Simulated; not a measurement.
# Ta3Ge: a trial structure relaxed

Aim: relax Ta3Ge from this start, Cu3Pd type (P4/mmm, No. 123), and see where it ends.

Program: an electronic-structure code. Level of theory: DFT PBE, scalar-relativistic, plane waves, PAW. These are calculated values, not measurements.

### Step 1. The system as given

The structure is tetragonal, space group P4/mmm (No. 123). Conventional cell: a = 4.091 Å, b = 4.091 Å, c = 4.049 Å, α = 90.00°, β = 90.00°, γ = 90.00°. Ta (site symmetry mmm) is surrounded by 8 Ta at 2.88 to 2.89 Å and 4 Ge at 2.88 Å. Ta (site symmetry 4/mmm) is surrounded by 8 Ta at 2.88 Å and 4 Ge at 2.89 Å. Ge (site symmetry 4/mmm) has 12 Ta at 2.88 to 2.89 Å as nearest neighbours.

Coordinates:

```cif
data_structure
_symmetry_space_group_name_H-M 'P 1'
_symmetry_Int_Tables_number 1
_cell_length_a 4.0915
_cell_length_b 4.0915
_cell_length_c 4.0494
_cell_angle_alpha 90.000
_cell_angle_beta 90.000
_cell_angle_gamma 90.000
_cell_volume 67.79
loop_
_atom_site_label
_atom_site_type_symbol
_atom_site_fract_x
_atom_site_fract_y
_atom_site_fract_z
_atom_site_occupancy
Ta1 Ta 0.00000 0.50000 0.50000 1
Ta2 Ta 0.50000 0.00000 0.50000 1
Ta3 Ta 0.50000 0.50000 0.00000 1
Ge1 Ge 0.00000 0.00000 0.00000 1
```

### Step 2. A first look at the start

input.yaml reads:

```yaml
crystal:
  lattice:
    - [4.0914980752, 0.0, 0.0]
    - [0.0, 4.0914980752, 0.0]
    - [0.0, 0.0, 4.0494431856]
  atoms:
    - { symbol: Ta, position: [0.0, 0.5, 0.5] }
    - { symbol: Ta, position: [0.5, 0.0, 0.5] }
    - { symbol: Ta, position: [0.5, 0.5, 0.0] }
    - { symbol: Ge, position: [0.0, 0.0, 0.0] }
basis:
  ecutwfc: 420
kpoints:
  mp_grid: { grid: [4, 4, 4] }
hamiltonian:
  xc: pbe
scf:
  occupations: { method: gaussian, width: 0.1 }
  lower_state_search: "off"
output:
  forces: true
  stress: true
  eigenvalues: true
```

Launch:

```console
dft run input.yaml --threads 1 --pin off --max-ram 2560MiB --backend cpu --events-out ev --progress --plain --runs-dir out
```

The log of the run, cut to the lines that bear on the results:

```text
[...]
SCF converged after 6 iterations
Free energy (F): -34091.946571 eV
[...]
E sigma→0 (E₀):  -34091.934269 eV
Entropy (-TS):   -0.024605 eV (-6.151 meV/atom)
Fermi energy:    18.555116 eV
[...]
--- Forces (eV/Å), atoms counted from 1 ---
  atom   1  Ta     0.00000000     0.00000000     0.00000000
  atom   2  Ta    -0.00000000     0.00000000     0.00000000
  atom   3  Ta     0.00000000     0.00000000     0.00000000
  atom   4  Ge    -0.00000000     0.00000000     0.00000000
[...]
--- Stress (GPa, compression-positive) ---
        6.014803       0.000000       0.000000
        0.000000       6.014803       0.000000
        0.000000       0.000000       4.824619
  P = ⅓ Tr σ = 5.6181 GPa (56.181 kbar)
--- Band table (eV; the first three rows and the last of 18) ---
[...]
```

Wall time 2.3 s (1 thread of Arm Neoverse V1, shared host); peak memory 0.34 GiB.

The probe gives pressure 5.6 GPa, largest force 0.00 eV/Å, gap on this mesh none (metal). With stress or forces this large, a rough relaxation on a coarse mesh goes ahead of the careful one.

### Step 3. A loose first relaxation

input.yaml: that of step 2 with these lines changed.

```diff
@@ -23 +23,6 @@
   eigenvalues: true
+relax:
+  adjacent_minimum: "off"
+  f_tol: 0.04
+  max_steps: 70
+  cell: { stress_tol: 0.4 }
```

Launch:

```console
dft run input.yaml --threads 1 --pin off --max-ram 2560MiB --backend cpu --events-out ev --progress --plain --runs-dir out
```

The log of the run:

```text
Warning: RAYON_NUM_THREADS=1 ignored (pool sized by the plan → 1); use --threads N
Engine: dft, aarch64-unknown-linux-gnu
Pseudopotentials: kind: paw
Pseudopotential: Ta, paw, valence charge 13, recommended cutoff 420 eV (normal), Ta.paw
Pseudopotential: Ge, paw, valence charge 14, recommended cutoff 420 eV (normal), Ge.paw
Functional definition: PBE
  parameter kappa = 0.804
  parameter beta = 0.06672455060314922
  exchange = pbe_x(kappa = kappa, mu = beta*pi^2/3)
  correlation = pbe_c(beta = beta)
Crystal: 4 atoms, lattice volume = 67.789 Å³
Basis set: ecut = 420 eV, 1341 PW (Γ), exchange–correlation on 60×60×60 points (8 copies of the dense FFT grid, shifted against one another)
Bands: 32, of which v1, the nominal top of the filled ones, is band 27 counted from 1 (26 counted from 0)
Symmetry: 16 space group operations
Space group: P4/mmm (ITA 123), of the structure as read, at distance tolerance 4.1e-5 Å
k-points: 18 of 64
Non-local potential: Ta, projectors of the file, l = 0: 3, l = 1: 2, l = 2: 2, l = 3: 1
Non-local potential: Ge, projectors of the file, l = 0: 2, l = 1: 2, l = 2: 3, l = 3: 1
PAW form: soft (Blöchl's): semilocal exchange-correlation on the pseudo side does not see the compensation charge
PAW one-centre angular grid: Ta, 590 points (default); XC on 64 Gauss nodes
PAW one-centre angular grid: Ge, 590 points (default); XC on 64 Gauss nodes
Initial density: superposition of atomic densities (neutral atoms: chi_scale 0, normalization atom), corrected by the library's trained network
Initial wavefunctions: pseudopotential atomic-orbital guess
Functional: x = pbe(κ = 0.804, μ = 0.2195149727645171), c = pbe(β = 0.06672455060314922)
SCF iter   1: F=—  HF=-34091.948256 eV  |F-HF|=—  |Δ(HF+E_count)|=         —  Δρ=4.95e-3  dr2=9.84e-3  ethr=1.77e-3  ⟨swp⟩=4.9  Hψ=2287  notcnv=0
preconditioner: auto → Kerker (q_TF=auto, 2.619 Å⁻¹)  [metal: Δε(μ)=0.006 eV  Ē_g=5.388 eV  σ=0.100 eV  W_gap=0.03  n_scr=18 (ndim 8)  ℏωp=19.7 eV  f_vac=0.000  D(μ)=4.85/eV (n_scr^D=56)]
SCF iter   2: F=—  HF=-34091.947143 eV  |F-HF|=—  |Δ(HF+E_count)|=   1.11e-3  Δρ=2.91e-3  dr2=3.98e-3  ethr=1.86e-5  ⟨swp⟩=1.1  Hψ=723  notcnv=0
SCF iter   3: F=—  HF=-34091.946660 eV  |F-HF|=—  |Δ(HF+E_count)|=   4.83e-4  Δρ=3.99e-4  dr2=1.05e-4  ethr=7.50e-6  ⟨swp⟩=2.4  Hψ=762  notcnv=0
SCF iter   4: F=—  HF=-34091.946576 eV  |F-HF|=—  |Δ(HF+E_count)|=   8.41e-5  Δρ=2.45e-4  dr2=3.51e-5  ethr=1.98e-7  ⟨swp⟩=2.0  Hψ=761  notcnv=0
SCF iter   5: F=—  HF=-34091.946571 eV  |F-HF|=—  |Δ(HF+E_count)|=   4.71e-6  Δρ=4.87e-5  dr2=1.09e-6  ethr=6.63e-8  ⟨swp⟩=2.0  Hψ=708  notcnv=0
SCF iter   6: F=-34091.946571 eV  HF=-34091.946571 eV  |F-HF|=1.22e-9  |Δ(HF+E_count)|=   1.31e-7  Δρ=1.31e-5  dr2=5.91e-8  ethr=1.89e-10  ⟨swp⟩=6.1  Hψ=2486  notcnv=0
SCF 1 converged in 6 iterations: F = -34091.946571 eV  dr2 = 5.91e-8
relax step   1: F+E_penalty+E_count = -34091.94657123 eV  Δ(F+E_penalty+E_count) = +0.000e0 eV  max|allowed force component| = 1.735e-29 eV/Å  Δτ_max = 0.0000 Å  P = +5.618 GPa  Ω = 67.789 Å³  (6 SCF iters, dr2 threshold 1.00e-7 eV, accepted)
Crystal: 4 atoms, lattice volume = 75.058 Å³
Basis set: ecut = 420 eV, 1437 PW (Γ), exchange–correlation on 60×60×60 points (8 copies of the dense FFT grid, shifted against one another)
Initial density: handed on by an earlier stage of this run
Initial wavefunctions: those handed on with the density
iter 1 solved again at ethr=1.34e-4 eV; its pass at ethr=3.10e-3 eV (dr2=7.12e-2 eV) is discarded
SCF iter   1: F=—  HF=-34091.792781 eV  |F-HF|=—  |Δ(HF+E_count)|=         —  Δρ=6.07e-3  dr2=6.82e-2  ethr=1.34e-4  ⟨swp⟩=1.0  Hψ=2883  notcnv=0
preconditioner: auto → Kerker (q_TF=auto, 2.575 Å⁻¹)  [metal: Δε(μ)=0.074 eV  Ē_g=4.969 eV  σ=0.100 eV  W_gap=0.37  n_scr=18 (ndim 8)  ℏωp=18.7 eV  f_vac=0.000  D(μ)=4.15/eV (n_scr^D=32)]
SCF iter   2: F=—  HF=-34091.782765 eV  |F-HF|=—  |Δ(HF+E_count)|=   1.00e-2  Δρ=3.58e-3  dr2=2.47e-2  ethr=1.29e-4  ⟨swp⟩=2.0  Hψ=629  notcnv=0
SCF iter   3: F=—  HF=-34091.776870 eV  |F-HF|=—  |Δ(HF+E_count)|=   5.89e-3  Δρ=1.05e-3  dr2=1.33e-3  ethr=4.66e-5  ⟨swp⟩=2.0  Hψ=833  notcnv=0
SCF iter   4: F=—  HF=-34091.776115 eV  |F-HF|=—  |Δ(HF+E_count)|=   7.55e-4  Δρ=3.50e-4  dr2=1.41e-4  ethr=2.51e-6  ⟨swp⟩=2.0  Hψ=815  notcnv=0
SCF iter   5: F=—  HF=-34091.776166 eV  |F-HF|=—  |Δ(HF+E_count)|=   5.10e-5  Δρ=7.72e-5  dr2=6.23e-6  ethr=2.66e-7  ⟨swp⟩=2.7  Hψ=942  notcnv=0
SCF iter   6: F=-34091.776164 eV  HF=-34091.776164 eV  |F-HF|=7.14e-8  |Δ(HF+E_count)|=   2.11e-6  Δρ=1.48e-5  dr2=2.03e-7  ethr=7.55e-10  ⟨swp⟩=4.3  Hψ=2684  notcnv=0
SCF 2 converged in 6 iterations: F = -34091.776164 eV  dr2 = 2.03e-7
relax step   2: F+E_penalty+E_count = -34091.77616417 eV  Δ(F+E_penalty+E_count) = +1.704e-1 eV  max|allowed force component| = 1.389e-28 eV/Å  Δτ_max = 0.0000 Å  P = -11.895 GPa  Ω = 75.058 Å³  energy of the carried Pulay correction = -2.508e-3 eV  (6 SCF iters, dr2 threshold 4.00e-7 eV, rejected (line search))
Crystal: 4 atoms, lattice volume = 70.053 Å³
Basis set: ecut = 420 eV, 1357 PW (Γ), exchange–correlation on 60×60×60 points (8 copies of the dense FFT grid, shifted against one another)
iter 1 solved again at ethr=4.77e-5 eV; its pass at ethr=3.10e-3 eV (dr2=2.53e-2 eV) is discarded
SCF iter   1: F=—  HF=-34091.991974 eV  |F-HF|=—  |Δ(HF+E_count)|=         —  Δρ=3.80e-3  dr2=2.49e-2  ethr=4.77e-5  ⟨swp⟩=1.1  Hψ=3183  notcnv=0
preconditioner: auto → Kerker (q_TF=auto, 2.604 Å⁻¹)  [metal: Δε(μ)=0.028 eV  Ē_g=5.209 eV  σ=0.100 eV  W_gap=0.16  n_scr=18 (ndim 8)  ℏωp=19.3 eV  f_vac=0.000  D(μ)=4.23/eV (n_scr^D=32)]
SCF iter   2: F=—  HF=-34091.988255 eV  |F-HF|=—  |Δ(HF+E_count)|=   3.72e-3  Δρ=2.26e-3  dr2=9.31e-3  ethr=4.70e-5  ⟨swp⟩=2.0  Hψ=630  notcnv=0
SCF iter   3: F=—  HF=-34091.985907 eV  |F-HF|=—  |Δ(HF+E_count)|=   2.35e-3  Δρ=6.35e-4  dr2=4.69e-4  ethr=1.76e-5  ⟨swp⟩=2.0  Hψ=827  notcnv=0
SCF iter   4: F=—  HF=-34091.985651 eV  |F-HF|=—  |Δ(HF+E_count)|=   2.57e-4  Δρ=2.17e-4  dr2=4.32e-5  ethr=8.85e-7  ⟨swp⟩=2.0  Hψ=822  notcnv=0
SCF iter   5: F=—  HF=-34091.985672 eV  |F-HF|=—  |Δ(HF+E_count)|=   2.12e-5  Δρ=4.27e-5  dr2=1.72e-6  ethr=8.14e-8  ⟨swp⟩=2.0  Hψ=835  notcnv=0
SCF iter   6: F=—  HF=-34091.985669 eV  |F-HF|=—  |Δ(HF+E_count)|=   3.17e-6  Δρ=9.13e-6  dr2=6.54e-8  ethr=3.24e-9  ⟨swp⟩=2.3  Hψ=825  notcnv=0
SCF iter   7: F=-34091.985669 eV  HF=-34091.985669 eV  |F-HF|=6.84e-10  |Δ(HF+E_count)|=   1.06e-8  Δρ=1.41e-6  dr2=1.08e-9  ethr=4.83e-12  ⟨swp⟩=3.4  Hψ=2511  notcnv=0
SCF 3 converged in 7 iterations: F = -34091.985669 eV  dr2 = 1.08e-9
relax step   3: F+E_penalty+E_count = -34091.98566899 eV  Δ(F+E_penalty+E_count) = -3.910e-2 eV  max|allowed force component| = 9.368e-30 eV/Å  Δτ_max = 0.0000 Å  P = -0.802 GPa  Ω = 70.053 Å³  energy of the carried Pulay correction = -8.054e-4 eV  (7 SCF iters, accepted)
[... from here on, the SCF cycles and remarks between the steps are left out ...]
relax step   4: F+E_penalty+E_count = -34091.99424288 eV  Δ(F+E_penalty+E_count) = -8.574e-3 eV  max|allowed force component| = 7.652e-29 eV/Å  Δτ_max = 0.0000 Å  P = -0.795 GPa  Ω = 70.059 Å³  energy of the carried Pulay correction = -8.020e-4 eV  (6 SCF iters, dr2 threshold 4.00e-7 eV, accepted)
relax step   5: F+E_penalty+E_count = -34092.03596086 eV  Δ(F+E_penalty+E_count) = -4.172e-2 eV  max|allowed force component| = 1.045e-29 eV/Å  Δτ_max = 0.0000 Å  P = +0.126 GPa  Ω = 69.709 Å³  energy of the carried Pulay correction = -6.564e-4 eV  (6 SCF iters, dr2 threshold 4.00e-7 eV, accepted)
relax step   6: F+E_penalty+E_count = -34092.05963126 eV  Δ(F+E_penalty+E_count) = -2.367e-2 eV  max|allowed force component| = 6.311e-30 eV/Å  Δτ_max = 0.0000 Å  P = -1.166 GPa  Ω = 70.115 Å³  energy of the carried Pulay correction = -7.888e-4 eV  (5 SCF iters, dr2 threshold 4.00e-7 eV, accepted)
relax step   7: F+E_penalty+E_count = -34092.08360102 eV  Δ(F+E_penalty+E_count) = -2.397e-2 eV  max|allowed force component| = 4.635e-30 eV/Å  Δτ_max = 0.0000 Å  P = -1.226 GPa  Ω = 70.074 Å³  energy of the carried Pulay correction = -7.622e-4 eV  (6 SCF iters, dr2 threshold 4.00e-7 eV, accepted)
relax step   8: F+E_penalty+E_count = -34092.09967081 eV  Δ(F+E_penalty+E_count) = -1.607e-2 eV  max|allowed force component| = 5.443e-29 eV/Å  Δτ_max = 0.0000 Å  P = +0.021 GPa  Ω = 69.456 Å³  energy of the carried Pulay correction = -5.262e-4 eV  (6 SCF iters, dr2 threshold 4.00e-7 eV, accepted)
relax step   9: F+E_penalty+E_count = -34092.10471292 eV  Δ(F+E_penalty+E_count) = -5.042e-3 eV  max|allowed force component| = 7.652e-29 eV/Å  Δτ_max = 0.0000 Å  P = +0.114 GPa  Ω = 69.308 Å³  energy of the carried Pulay correction = -4.637e-4 eV  (6 SCF iters, dr2 threshold 4.00e-7 eV, accepted)
relax step  10: F+E_penalty+E_count = -34092.09770384 eV  Δ(F+E_penalty+E_count) = +7.009e-3 eV  max|allowed force component| = 6.409e-30 eV/Å  Δτ_max = 0.0000 Å  P = +0.179 GPa  Ω = 69.161 Å³  energy of the carried Pulay correction = -3.997e-4 eV  (8 SCF iters, rejected (line search))
relax step  11: F+E_penalty+E_count = -34092.10506444 eV  Δ(F+E_penalty+E_count) = -3.515e-4 eV  max|allowed force component| = 1.223e-29 eV/Å  Δτ_max = 0.0000 Å  P = +0.000 GPa  Ω = 69.331 Å³  energy of the carried Pulay correction = -4.702e-4 eV  (7 SCF iters, accepted)
Basis set: ecut = 420 eV, 1363 PW (Γ), exchange–correlation on 60×60×48 points (8 copies of the dense FFT grid, shifted against one another)
Initial wavefunctions: pseudopotential atomic-orbital guess (no wavefunctions were taken with the density)
iter 1 solved again at ethr=1.07e-7 eV; its pass at ethr=3.10e-3 eV (dr2=5.66e-5 eV) is discarded
SCF iter   1: F=—  HF=-34092.106099 eV  |F-HF|=—  |Δ(HF+E_count)|=         —  Δρ=1.66e-3  dr2=4.91e-5  ethr=1.07e-7  ⟨swp⟩=3.1  Hψ=3608  notcnv=0
preconditioner: auto → Kerker (q_TF=auto, 2.609 Å⁻¹)  [metal: Δε(μ)=0.070 eV  Ē_g=5.354 eV  σ=0.100 eV  W_gap=0.38  n_scr=18 (ndim 8)  ℏωp=19.4 eV  f_vac=0.000  D(μ)=5.81/eV (n_scr^D=72)]
SCF iter   2: F=—  HF=-34092.109246 eV  |F-HF|=—  |Δ(HF+E_count)|=   3.15e-3  Δρ=8.48e-4  dr2=1.33e-5  ethr=9.26e-8  ⟨swp⟩=2.0  Hψ=666  notcnv=0
SCF iter   3: F=—  HF=-34092.110192 eV  |F-HF|=—  |Δ(HF+E_count)|=   9.46e-4  Δρ=8.01e-5  dr2=1.97e-7  ethr=2.52e-8  ⟨swp⟩=2.3  Hψ=722  notcnv=0
SCF iter   4: F=—  HF=-34092.110202 eV  |F-HF|=—  |Δ(HF+E_count)|=   9.32e-6  Δρ=8.10e-6  dr2=2.02e-8  ethr=3.71e-10  ⟨swp⟩=2.0  Hψ=830  notcnv=0
iter 5 did not close the SCF: its close was put off for the readings that it lacked (scf_convergence_deferred on its scf_iter line)
SCF iter   5: F=-34092.110202 eV  HF=-34092.110202 eV  |F-HF|=1.46e-10  |Δ(HF+E_count)|=   2.47e-8  Δρ=2.17e-6  dr2=2.39e-9  ethr=3.80e-11  ⟨swp⟩=2.1  Hψ=766  notcnv=0
SCF iter   6: F=-34092.110202 eV  HF=-34092.110202 eV  |F-HF|=4.37e-11  |Δ(HF+E_count)|=  7.13e-10  Δρ=4.31e-7  dr2=1.17e-10  ethr=4.51e-12  ⟨swp⟩=2.7  Hψ=1963  notcnv=0
SCF 12 converged in 6 iterations: F = -34092.110202 eV  dr2 = 1.17e-10
relax step  12: F+E_penalty+E_count = -34092.11020182 eV  Δ(F+E_penalty+E_count) = -5.137e-3 eV  max|allowed force component| = 2.268e-29 eV/Å  Δτ_max = 0.0000 Å  P = +0.076 GPa  Ω = 69.331 Å³  stress off target by 1.66e-1 GPa  SCF on the basis re-selected at this cell (its energy is not comparable with the rows above)  (6 SCF iters)
basis re-selected at this cell: Δ(F+E_penalty+E_count) = -5.137e-3 eV, ΔP = +0.076 GPa vs the last step (what re-selecting the basis moved, of the pressure what is left beyond the Pulay correction that the steps carried, after the strain that the cell walked since its last selection, with what the two solves' SCF thresholds leave and, on support functions, any second-order correction that the steps lacked; it is no measure of the basis error at this ecutwfc). The dense FFT grid was sized anew with the basis: this SCF ran on 30×30×24 points, the steps before it on 30×30×30, so part of this shift can come from that change (see relax.cell in the input reference). This SCF's stress stands 1.66e-1 GPa from its target on what of the cell is left free (relax.cell.stress_tol is 4.00e-1 GPa) and its largest allowed force component is 2.27e-29 eV/Å (relax.f_tol is 4.00e-2 eV/Å): within both
SCF converged after 6 iterations
Free energy (F): -34092.110202 eV
Harris-Foulkes:  -34092.110202 eV  (|F-HF|=4.37e-11)
Internal energy: -34092.081156 eV  (E = F + TS)
E sigma→0 (E₀):  -34092.095679 eV
Entropy (-TS):   -0.029046 eV (-7.261 meV/atom)
Fermi energy:    18.145665 eV
--- Per-component energies (eV) ---
  E_band       = -368.084941
  E_kinetic    = 1212.095347
  E_local      = -3647.759550  (includes V_loc(G=0)·N_el)
  E_nonlocal   = 464.238962
  E_hartree    = 1468.586726
  E_xc         = -732.056963
  E_vxc        = -678.404706  (∫ρ·V_xc dr)
  E_paw        = -27211.826841  (= ΣΔE_a)
  E_vpaw       = -655.429602  (= ΣTr[D̂ρ^β])
  E_aug_tail   = 0.000831  (compensation charges beyond the density's cutoff)
  E_ewald      = -5645.359668
  E_smearing   = -0.029046  (= −TS)
  E_closure    = -0.000000  (closes the sum)
  Σ components = -34092.110202   (vs F -34092.110202, Δ=0.00e0)
--- Forces (eV/Å), atoms counted from 1 ---
  atom   1  Ta     0.00000000     0.00000000     0.00000000
  atom   2  Ta    -0.00000000     0.00000000     0.00000000
  atom   3  Ta     0.00000000     0.00000000     0.00000000
  atom   4  Ge    -0.00000000    -0.00000000     0.00000000
  max |Σ_I F_I| component: 3.55e-29 eV/Å
--- Stress (GPa, compression-positive) ---
        0.166331       0.000000       0.000000
        0.000000       0.166331       0.000000
        0.000000       0.000000      -0.104889
  P = ⅓ Tr σ = 0.0759 GPa (0.759 kbar)
--- Band table (eV; the first three rows and the last of 18) ---
  k-point 0: bands = ["-49.5821", "-49.5340", "-49.1693", "-16.4863", "-16.4863", "-16.3469", "-16.0870", "-16.0870", "-16.0576", "-15.4353", "-15.3796", "-15.3796", "-6.4101", "-6.4101", "-6.4061", "-6.3963", "-6.3771", "6.8656", "12.4547", "14.2368", "14.7749", "14.8860", "15.9368", "15.9368", "16.4274", "16.4274", "19.2472", "19.8611", "19.8611", "20.8071", "21.0247", "21.4047"]
  k-point 1: bands = ["-49.5730", "-49.5326", "-49.1759", "-16.3852", "-16.3852", "-16.3118", "-16.1104", "-16.0512", "-16.0512", "-15.5901", "-15.5224", "-15.5224", "-6.4070", "-6.4070", "-6.3941", "-6.3916", "-6.3764", "7.7199", "13.3281", "14.0403", "14.9011", "14.9011", "15.4140", "15.4352", "17.0059", "17.0059", "17.7027", "20.0895", "20.2339", "20.2339", "21.1730", "22.1410"]
  k-point 2: bands = ["-49.5635", "-49.5312", "-49.1829", "-16.2783", "-16.2783", "-16.2446", "-16.1625", "-15.8811", "-15.8811", "-15.8053", "-15.8053", "-15.7752", "-6.4038", "-6.4038", "-6.3871", "-6.3822", "-6.3757", "9.2977", "11.4850", "14.2982", "14.2982", "15.1486", "16.3183", "17.3321", "17.6912", "17.6912", "18.5405", "18.9346", "19.0501", "19.0501", "20.7724", "21.4549"]
  k-point 17: bands = ["-49.5472", "-49.5472", "-49.1828", "-16.6269", "-16.4987", "-16.4987", "-16.3987", "-16.0077", "-15.7621", "-15.4814", "-15.4814", "-15.2544", "-6.4165", "-6.4165", "-6.3934", "-6.3813", "-6.3771", "8.7248", "13.9398", "13.9398", "14.0493", "14.8764", "15.8331", "15.8331", "16.6189", "18.0597", "18.0597", "19.3434", "19.5648", "20.0623", "20.9573", "20.9573"]
--- Relaxed structure (11 steps of the walk, 9 accepted, 1 SCFs on fresh bases) ---
  F+E_penalty+E_count = -34092.11020182 eV   max|allowed force component| = 2.268e-29 eV/Å   (the final SCF, on the basis selected at the relaxed cell)
  cell:  # Å, volume = 69.3308 Å³
    - [4.423399570317254, 7.730296597363584e-34, 0.0]
    - [7.730296597363584e-34, 4.423399570317254, 0.0]
    - [0.0, 0.0, 3.543346658746744]
  atoms:
    - { symbol: Ta, position: [-2.3168009053914977e-35, 0.5, 0.5] }
    - { symbol: Ta, position: [0.5, 9.998099145290702e-37, 0.5] }
    - { symbol: Ta, position: [0.5, 0.5, 0.0] }
    - { symbol: Ge, position: [5.332319544155033e-36, -1.160698866292367e-36, 0.0] }
```

Run time: 30 s. Hardware: 1 thread of Arm Neoverse V1, shared host; peak memory 0.36 GiB.

The steps of the relaxation:

| step | energy from step 1 (eV/cell) | largest force component (eV/Å) | pressure (GPa) | volume (Å³) |
| --- | --- | --- | --- | --- |
| 1 | 0.0000 | 0.0000 | 5.62 | 67.79 |
| 2 | 0.1704 | 0.0000 | -11.89 | 75.06 |
| 3 | -0.0391 | 0.0000 | -0.80 | 70.05 |
| 4 | -0.0477 | 0.0000 | -0.79 | 70.06 |
| 5 | -0.0894 | 0.0000 | 0.13 | 69.71 |
| 6 | -0.1131 | 0.0000 | -1.17 | 70.12 |
| 7 | -0.1370 | 0.0000 | -1.23 | 70.07 |
| 8 | -0.1531 | 0.0000 | 0.02 | 69.46 |
| 9 | -0.1581 | 0.0000 | 0.11 | 69.31 |
| 10 | -0.1511 | 0.0000 | 0.18 | 69.16 |
| 11 | -0.1585 | 0.0000 | 0.00 | 69.33 |
| 12 | -0.1636 | 0.0000 | 0.08 | 69.33 |

Step 1 is the start. Step 12 repeats the geometry before it on a plane-wave basis chosen anew for that cell, so its energy need not be comparable with the rows above. Steps 2, 10 were tried and not accepted.

|  | before | after | change |
| --- | --- | --- | --- |
| a (Å) | 4.091 | 4.423 | +8.1 % |
| b (Å) | 4.091 | 4.423 | +8.1 % |
| c (Å) | 4.049 | 3.543 | -12.5 % |
| volume (Å³/atom) | 16.95 | 17.33 | +2.3 % |
| shortest distance (Å) | 2.878 | 2.834 | -1.5 % |
| space group (0.01 Å) | P4/mmm | P4/mmm | same |

The run keeps the 16 symmetry operations of the start, so it could not have lowered the symmetry.

### Step 4. Coarse relaxation

input.yaml: that of step 3 with these lines changed.

```diff
@@ -2,5 +2,5 @@
   lattice:
-    - [4.0914980752, 0.0, 0.0]
-    - [0.0, 4.0914980752, 0.0]
-    - [0.0, 0.0, 4.0494431856]
+    - [4.4233995703, 0.0, 0.0]
+    - [0.0, 4.4233995703, 0.0]
+    - [0.0, 0.0, 3.5433466587]
   atoms:
@@ -13,3 +13,3 @@
 kpoints:
-  mp_grid: { grid: [4, 4, 4] }
+  mp_grid: { grid: [4, 4, 6] }
 hamiltonian:
```

Launch:

```console
dft run input.yaml --threads 1 --pin off --max-ram 2560MiB --backend cpu --events-out ev --progress --plain --runs-dir out
```

The log of the run, cut to the lines that bear on the results:

```text
Warning: RAYON_NUM_THREADS=1 ignored (pool sized by the plan → 1); use --threads N
[...]
[... 4 set-up lines as earlier in the session ...]
[...]
Crystal: 4 atoms, lattice volume = 69.331 Å³
[...]
--- Relaxed structure (1 steps of the walk, 1 accepted, 1 SCFs on fresh bases) ---
  F+E_penalty+E_count = -34092.13442372 eV   max|allowed force component| = 1.114e-28 eV/Å   (the final SCF, on the basis selected at the relaxed cell)
  cell:  # Å, volume = 69.3308 Å³
    - [4.4233995703, 0.0, 0.0]
    - [0.0, 4.4233995703, 0.0]
    - [0.0, 0.0, 3.5433466587]
  atoms:
    - { symbol: Ta, position: [0.0, 0.5, 0.5000000000000001] }
    - { symbol: Ta, position: [0.5, 0.0, 0.5000000000000001] }
    - { symbol: Ta, position: [0.5, 0.5, 0.0] }
    - { symbol: Ge, position: [0.0, 0.0, 0.0] }
```

Run time: 6.1 s. Hardware: 1 thread of Arm Neoverse V1, shared host; peak memory 0.35 GiB.

Relaxation path:

| step | E - E(step 1) (eV/cell) | largest force component (eV/Å) | pressure (GPa) | volume (Å³) |
| --- | --- | --- | --- | --- |
| 1 | 0.0000 | 0.0000 | 0.23 | 69.33 |
| 2 | 0.0000 | 0.0000 | 0.23 | 69.33 |

Step 1 is the start. Step 2 repeats the geometry before it on a plane-wave basis chosen anew for that cell, so its energy need not be comparable with the rows above.

|  | before | after | change |
| --- | --- | --- | --- |
| a (Å) | 4.423 | 4.423 | 0.0 % |
| b (Å) | 4.423 | 4.423 | 0.0 % |
| c (Å) | 3.543 | 3.543 | 0.0 % |
| volume (Å³/atom) | 17.33 | 17.33 | 0.0 % |
| shortest distance (Å) | 2.834 | 2.834 | 0.0 % |
| space group (0.01 Å) | P4/mmm | P4/mmm | same |

The run keeps the 16 symmetry operations of the start, so it could not have lowered the symmetry.

[end of part 1 of 3]
